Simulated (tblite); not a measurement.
# C2H9O5P: the cost of one run

Computed with tblite 0.8.0 and PySCF 2.14.0; each step states its level. No surroundings beyond the atoms listed, unless a continuum is named. Atoms count from 0, parts from 1.

## Step 1: Starting point

17 atoms, charge 0, multiplicity 1; geometry: rigid parts in contact. Parts: 1 = atoms 0–7, `O=P(O)(O)O`, charge 0; 2 = atoms 8–16, `COC`, charge 0.

## Step 2: Search for minima with GFN2-xTB

What the job is given:

```
{"job": {"kind": "dock", "xc": "GFN2-xTB", "basis": "xTB"}, "charge": 0, "multiplicity": 1, "parts": [{"atoms": "0-7", "charge": 0, "multiplicity": 1}, {"atoms": "8-16", "charge": 0, "multiplicity": 1}]}
O     -0.650199    -0.772726    -0.868636
P     -0.080461    -0.079139     0.475300
O     -0.586845    -0.627634     1.716280
O      1.499461    -0.197671     0.297199
O     -0.412080     1.463149     0.246314
H     -1.237428    -1.476825    -0.604003
H      1.800429    -0.055395    -0.599130
H     -0.332877     1.746240    -0.663324
C     -3.938233    -1.700181    -0.402530
O     -2.818011    -2.352063     0.135936
C     -2.945112    -2.608137     1.509984
H     -3.749609    -1.580020    -1.467219
H     -4.083895    -0.713846     0.056616
H     -4.851584    -2.291329    -0.257864
H     -2.023831    -3.093364     1.824992
H     -3.795657    -3.271412     1.714104
H     -3.081109    -1.679223     2.078465
```

Method: GFN2-xTB search for minima from random contacts, gas phase.

Run with:

```sh
OMP_NUM_THREADS=1 python cluster_run.py task.json out
```

One launch serves the whole session: the jobs run in the order shown.

Q: Estimate the wall time of this first job on 1 thread of Arm Neoverse N1, shared host.

About 10 s.
